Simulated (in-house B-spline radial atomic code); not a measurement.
# Mc²⁺: excited configurations

How much energy does it take to promote electrons of Mc²⁺ to other shells? Each configuration is solved by itself and compared with the reference.

The numbers are computed with in-house B-spline radial atomic code version 1 (Dirac-Hartree-Fock, average of configuration, Fermi nucleus, basis-set limit), except any that are marked as measured or tabulated.

### Step 1. Starting point

* element: moscovium (Z = 115)
* charge: +2
* electrons: 113
* configuration: [Rn] 5f14 6d10 7s2 7p1
* Hamiltonian: Dirac-Coulomb
* nucleus: Fermi, rms radius 6.104 fm

The outer shells:

[Rn] 5f14 6d10 7s2 7p1
```
[Rn] core
5f [↑↓][↑↓][↑↓][↑↓][↑↓][↑↓][↑↓]
6d [↑↓][↑↓][↑↓][↑↓][↑↓]
7s [↑↓]
7p [↑ ][  ][  ]
```

The boxes draw the filling by Hund's rule, which heavy ions in jj coupling don't follow; these runs average over all states of the configuration.

The configuration is taken from the isoelectronic series, and need not be the lowest at this charge.

Settings, as recorded:

```ini
Z = 115
electrons = 113.0
configuration = [Rn] 5f14 6d10 7s2 7p1
hamiltonian = dirac
method = hf
spin_polarised = False
nucleus = fermi
rms_radius = 6.103572572549927
mass_number = 290
atomic_mass = 290.196235
speed_of_light = 137.035999084
```

From the earlier run of the reference: total energy -50947.498864 hartree. Levels, eight at most:

| orbital | occupation | energy (eV) | <r> (bohr) |
| --- | --- | --- | --- |
| 5f5/2 | 6 | -149.09 | 0.6503 |
| 5f7/2 | 8 | -140.89 | 0.6652 |
| 6p3/2 | 4 | -106.73 | 1.144 |
| 6d3/2 | 4 | -47.838 | 1.397 |
| 6d5/2 | 6 | -42.813 | 1.490 |
| 7s1/2 | 2 | -38.522 | 2.015 |
| 7p1/2 | 0.333333 | -27.568 | 2.339 |
| 7p3/2 | 0.666667 | -20.134 | 3.000 |

### Step 2. Run with [Rn] 5f14 6d9 7s2 7p1 8s1

Changes to the settings of step 1:

```diff
@@ -2,3 +2,3 @@
 electrons = 113.0
-configuration = [Rn] 5f14 6d10 7s2 7p1
+configuration = [Rn] 5f14 6d9 7s2 7p1 8s1
 hamiltonian = dirac
```

The program writes no log. Results of the run, from its result record (rounded, main fields):

```text
{
  "status": "converged",
  "scf [iteration, energy, orbital gradient]": [
    [1, -50934.4653464, 4.56],
    [2, -50945.7241395, 0.362],
    [3, -50946.3390528, 0.143],
    [4, -50946.4162889, 0.0592],
    [5, -50946.4267119, 0.0118],
    [6, -50946.4276931, 0.00109],
    [7, -50946.4277053, 4.97e-05],
    [8, -50946.4277054, 3.26e-05],
    [9, -50946.4277054, 4.01e-06],
    [10, -50946.4277054, 3.52e-07]
  ],
  "energy [hartree]": {"total": -50946.4277054, "kinetic": 75010.8009576, "nuclear": -143113.063876, "coulomb": 17865.6850233, "exact_exchange": -709.849810587},
  "breit [hartree]": {"gaunt": 98.72743, "retardation": -9.879241, "frequency_dependence": -2.863381},
  "qed [hartree]": {"uehling": -38.01876, "wichmann_kroll": 2.432615},
  "recoil [hartree]": 0.04437573,
  "orbitals [hartree, bohr; first row names the columns]": [
    ["name", "occ", "eps", "<r>"],
    ["1s1/2", 2.0, -7608.6577, 0.0093173],
    ["2s1/2", 2.0, -1576.5609, 0.038163],
    ["2p1/2", 2.0, -1537.7163, 0.029335],
    ["2p3/2", 4.0, -1072.6675, 0.043264],
    ["3s1/2", 2.0, -430.15723, 0.10166],
    ["3p1/2", 2.0, -410.85065, 0.093692],
    ["3p3/2", 4.0, -297.14241, 0.11844],
    ["3d3/2", 4.0, -266.76109, 0.10091],
    ["3d5/2", 6.0, -248.13453, 0.10753],
    ["4s1/2", 2.0, -127.5207, 0.21836],
    ["4p1/2", 2.0, -117.89797, 0.21359],
    ["4p3/2", 4.0, -84.934305, 0.25761],
    ["4d3/2", 4.0, -69.915636, 0.24886],
    ["4d5/2", 6.0, -64.732367, 0.26044],
    ["5s1/2", 2.0, -35.663746, 0.43251],
    ["5p1/2", 2.0, -31.217322, 0.43852],
    ["5p3/2", 4.0, -21.676611, 0.52248],
    ["4f5/2", 6.0, -45.091639, 0.23953],
    ["4f7/2", 8.0, -43.571731, 0.24489],
    ["5d3/2", 4.0, -15.107399, 0.55],
    ["5d5/2", 6.0, -13.753745, 0.57455],
    ["6s1/2", 2.0, -8.1737707, 0.87142],
    ["6p1/2", 2.0, -6.4260746, 0.92217],
    ["6p3/2", 4.0, -4.1922328, 1.136],
    ["5f5/2", 6.0, -5.7864517, 0.6496],
    ["5f7/2", 8.0, -5.485317, 0.66438],
    ["6d3/2", 3.6, -2.0199155, 1.3714],
    ["6d5/2", 5.4, -1.8297014, 1.4548],
    ["7s1/2", 2.0, -1.6141007, 1.9482],
    ["7p1/2", 0.33333, -1.1842289, 2.2309],
    ["7p3/2", 0.66667, -0.86595163, 2.8226],
    ["8s1/2", 1.0, -0.51804707, 4.5527]
  ],
  "sum_r [bohr^k]": {"-1": 1245.642, "1": 60.77928, "2": 84.2083},
  "energy_minus_base [hartree]": 1.07115884
}
```

Wall time 1.8 s (1 thread, shared host).

energy_minus_base is the energy less that of the reference run.

### Step 3. [Xe] 4f14 5d9 5f14 6s2 6p6 6d10 7s2 7p1 8p1

Changes to the settings of step 2:

```diff
@@ -2,3 +2,3 @@
 electrons = 113.0
-configuration = [Rn] 5f14 6d9 7s2 7p1 8s1
+configuration = [Xe] 4f14 5d9 5f14 6s2 6p6 6d10 7s2 7p1 8p1
 hamiltonian = dirac
```

Results of the run:

```text
{
  "status": "converged",
  "scf [iteration, energy, orbital gradient]": [
    [1, -50921.5488316, 4.56],
    [2, -50933.3101509, 0.36],
    [3, -50934.093195, 0.147],
    [4, -50934.1929895, 0.0608],
    [5, -50934.2116082, 0.0128],
    [6, -50934.2137374, 0.00287],
    [7, -50934.2140078, 0.00123],
    [8, -50934.2140713, 0.000522],
    [9, -50934.2140814, 9.2e-05],
    [10, -50934.2140815, 6.08e-05],
    [11, -50934.2140815, 2.12e-05],
    [12, -50934.2140815, 9.44e-07]
  ],
  "energy [hartree]": {"total": -50934.2140815, "kinetic": 74999.5630098, "nuclear": -143039.693009, "coulomb": 17813.6843331, "exact_exchange": -707.768415676},
  "breit [hartree]": {"gaunt": 98.70847, "retardation": -9.876201, "frequency_dependence": -2.863793},
  "qed [hartree]": {"uehling": -38.02048, "wichmann_kroll": 2.432727},
  "recoil [hartree]": 0.0443957,
  "orbitals [hartree, bohr; first row names the columns]": [
    ["name", "occ", "eps", "<r>"],
    ["1s1/2", 2.0, -7609.3105, 0.0093173],
    ["2s1/2", 2.0, -1577.2135, 0.038162],
    ["2p1/2", 2.0, -1538.3714, 0.029335],
    ["2p3/2", 4.0, -1073.3156, 0.043263],
    ["3s1/2", 2.0, -430.76433, 0.10166],
    ["3p1/2", 2.0, -411.46205, 0.093687],
    ["3p3/2", 4.0, -297.7424, 0.11843],
    ["3d3/2", 4.0, -267.3678, 0.10091],
    ["3d5/2", 6.0, -248.73801, 0.10752],
    ["4s1/2", 2.0, -128.08671, 0.21834],
    ["4p1/2", 2.0, -118.46299, 0.21357],
    ["4p3/2", 4.0, -85.491329, 0.25756],
    ["4d3/2", 4.0, -70.468033, 0.24903],
    ["4d5/2", 6.0, -65.282191, 0.26063],
    ["5s1/2", 2.0, -36.129651, 0.43174],
    ["5p1/2", 2.0, -31.661916, 0.43755],
    ["5p3/2", 4.0, -22.06245, 0.52086],
    ["4f5/2", 6.0, -45.652914, 0.23941],
    ["4f7/2", 8.0, -44.13209, 0.24476],
    ["5d3/2", 3.6, -15.530346, 0.54979],
    ["5d5/2", 5.4, -14.165334, 0.57414],
    ["5f5/2", 6.0, -6.1314416, 0.64286],
    ["5f7/2", 8.0, -5.8229238, 0.65696],
    ["6s1/2", 2.0, -8.4309477, 0.86528],
    ["6p1/2", 2.0, -6.6725033, 0.9144],
    ["6p3/2", 4.0, -4.3813726, 1.1226],
    ["6d3/2", 4.0, -2.1418236, 1.3433],
    ["6d5/2", 6.0, -1.9376496, 1.4251],
    ["7s1/2", 2.0, -1.6837476, 1.9242],
    ["7p1/2", 0.33333, -1.2246143, 2.1185],
    ["7p3/2", 0.66667, -0.88644253, 2.6314],
    ["8p1/2", 0.33333, -0.45764392, 5.2947],
    ["8p3/2", 0.66667, -0.40065183, 6.1568]
  ],
  "sum_r [bohr^k]": {"-1": 1245.004, "1": 62.25435, "2": 98.28556},
  "energy_minus_base [hartree]": 13.2847828
}
```

Wall time 2.2 s (1 thread, shared host).

Radial density 4πr²n(r) and radial functions P(r) = rR(r):

| r (bohr) | 4πr²n | 5d5/2 | 7p3/2 | 8p3/2 |
| --- | --- | --- | --- | --- |
| 0.00164 | 133.8 | 0.0002 | 0.0036 | 0.0005 |
| 0.00271 | 183.5 | 0.0008 | 0.0084 | 0.0012 |
| 0.00446 | 215.0 | 0.0032 | 0.0188 | 0.0027 |
| 0.00734 | 205.5 | 0.0122 | 0.0388 | 0.0056 |
| 0.0121 | 178.0 | 0.0433 | 0.0706 | 0.0101 |
| 0.0199 | 205.6 | 0.1353 | 0.1009 | 0.0145 |
| 0.0328 | 231.0 | 0.3498 | 0.0801 | 0.0115 |
| 0.0540 | 195.6 | 0.6351 | -0.0436 | -0.0063 |
| 0.0890 | 239.3 | 0.5087 | -0.1363 | -0.0195 |
| 0.147 | 168.3 | -0.5000 | 0.0754 | 0.0109 |
| 0.241 | 169.0 | -0.7618 | 0.1331 | 0.0189 |
| 0.398 | 78.76 | 1.0210 | -0.2565 | -0.0367 |
| 0.655 | 56.00 | 1.3762 | 0.1417 | 0.0222 |
| 1.08 | 23.68 | 0.3319 | 0.3066 | 0.0360 |
| 1.78 | 7.683 | 0.0237 | -0.5240 | -0.0865 |
| 2.93 | 0.9252 | 0.0023 | -0.6667 | 0.0601 |
| 4.82 | 0.2575 | 0.0001 | -0.0756 | 0.4780 |
| 7.94 | 0.09276 | 0.0000 | 0.0713 | 0.3281 |
| 13.1 | 0.0006462 | 0.0000 | 0.0071 | 0.0291 |
| 21.5 | 1.364e-08 | 0.0000 | 0.0000 | 0.0001 |

On the record's full grid the radial density has clear maxima near r = 0.0057, 0.033, 0.089, 0.19 bohr.

### Step 4. Run with [Xe] 4f14 5d9 5f14 6s2 6p6 6d10 7s2 7p1 7g1

Changes to the settings of step 3:

```diff
@@ -2,3 +2,3 @@
 electrons = 113.0
-configuration = [Xe] 4f14 5d9 5f14 6s2 6p6 6d10 7s2 7p1 8p1
+configuration = [Xe] 4f14 5d9 5f14 6s2 6p6 6d10 7s2 7p1 7g1
 hamiltonian = dirac
```

Results of the run:

```text
{
  "status": "converged",
  "scf [iteration, energy, orbital gradient]": [
    [1, -50921.2093163, 4.56],
    [2, -50933.1441102, 0.36],
    [3, -50933.8212209, 0.147],
    [4, -50933.9057167, 0.0608],
    [5, -50933.9176151, 0.0129],
    [6, -50933.9186479, 0.000831],
    [7, -50933.9186601, 0.000266],
    [8, -50933.9186615, 4.25e-05],
    [9, -50933.9186616, 3.9e-06],
    [10, -50933.9186616, 4.28e-07]
  ],
  "energy [hartree]": {"total": -50933.9186616, "kinetic": 74999.2026442, "nuclear": -143023.821362, "coulomb": 17798.4532117, "exact_exchange": -707.753155257},
  "breit [hartree]": {"gaunt": 98.70804, "retardation": -9.876145, "frequency_dependence": -2.863764},
  "qed [hartree]": {"uehling": -38.02048, "wichmann_kroll": 2.432726},
  "recoil [hartree]": 0.04439552,
  "orbitals [hartree, bohr; first row names the columns]": [
    ["name", "occ", "eps", "<r>"],
    ["1s1/2", 2.0, -7609.4483, 0.0093173],
    ["2s1/2", 2.0, -1577.3506, 0.038162],
    ["2p1/2", 2.0, -1538.5085, 0.029335],
    ["2p3/2", 4.0, -1073.4526, 0.043263],
    ["3s1/2", 2.0, -430.90106, 0.10166],
    ["3p1/2", 2.0, -411.59876, 0.093687],
    ["3p3/2", 4.0, -297.87908, 0.11843],
    ["3d3/2", 4.0, -267.50454, 0.10091],
    ["3d5/2", 6.0, -248.87474, 0.10752],
    ["4s1/2", 2.0, -128.22326, 0.21834],
    ["4p1/2", 2.0, -118.59951, 0.21357],
    ["4p3/2", 4.0, -85.627808, 0.25756],
    ["4d3/2", 4.0, -70.604596, 0.24903],
    ["4d5/2", 6.0, -65.418753, 0.26063],
    ["5s1/2", 2.0, -36.265907, 0.43174],
    ["5p1/2", 2.0, -31.79813, 0.43755],
    ["5p3/2", 4.0, -22.198564, 0.52085],
    ["4f5/2", 6.0, -45.789483, 0.23941],
    ["4f7/2", 8.0, -44.268661, 0.24476],
    ["5d3/2", 3.6, -15.666503, 0.54979],
    ["5d5/2", 5.4, -14.301491, 0.57413],
    ["5f5/2", 6.0, -6.2674376, 0.64284],
    ["5f7/2", 8.0, -5.9589174, 0.65693],
    ["6s1/2", 2.0, -8.5661887, 0.86527],
    ["6p1/2", 2.0, -6.807672, 0.91438],
    ["6p3/2", 4.0, -4.5162045, 1.1223],
    ["6d3/2", 4.0, -2.275708, 1.3422],
    ["6d5/2", 6.0, -2.0713753, 1.4236],
    ["7s1/2", 2.0, -1.8127943, 1.9215],
    ["7p1/2", 0.33333, -1.3765527, 2.1805],
    ["7p3/2", 0.66667, -1.036136, 2.7233],
    ["7g7/2", 0.44444, -0.092134537, 21.051],
    ["7g9/2", 0.55556, -0.092157958, 21.043]
  ],
  "sum_r [bohr^k]": {"-1": 1244.866, "1": 77.49291, "2": 562.6227},
  "energy_minus_base [hartree]": 13.5802027
}
```

It took 4.2 s on 1 thread, shared host.

(Continued in part 2 of 2.)
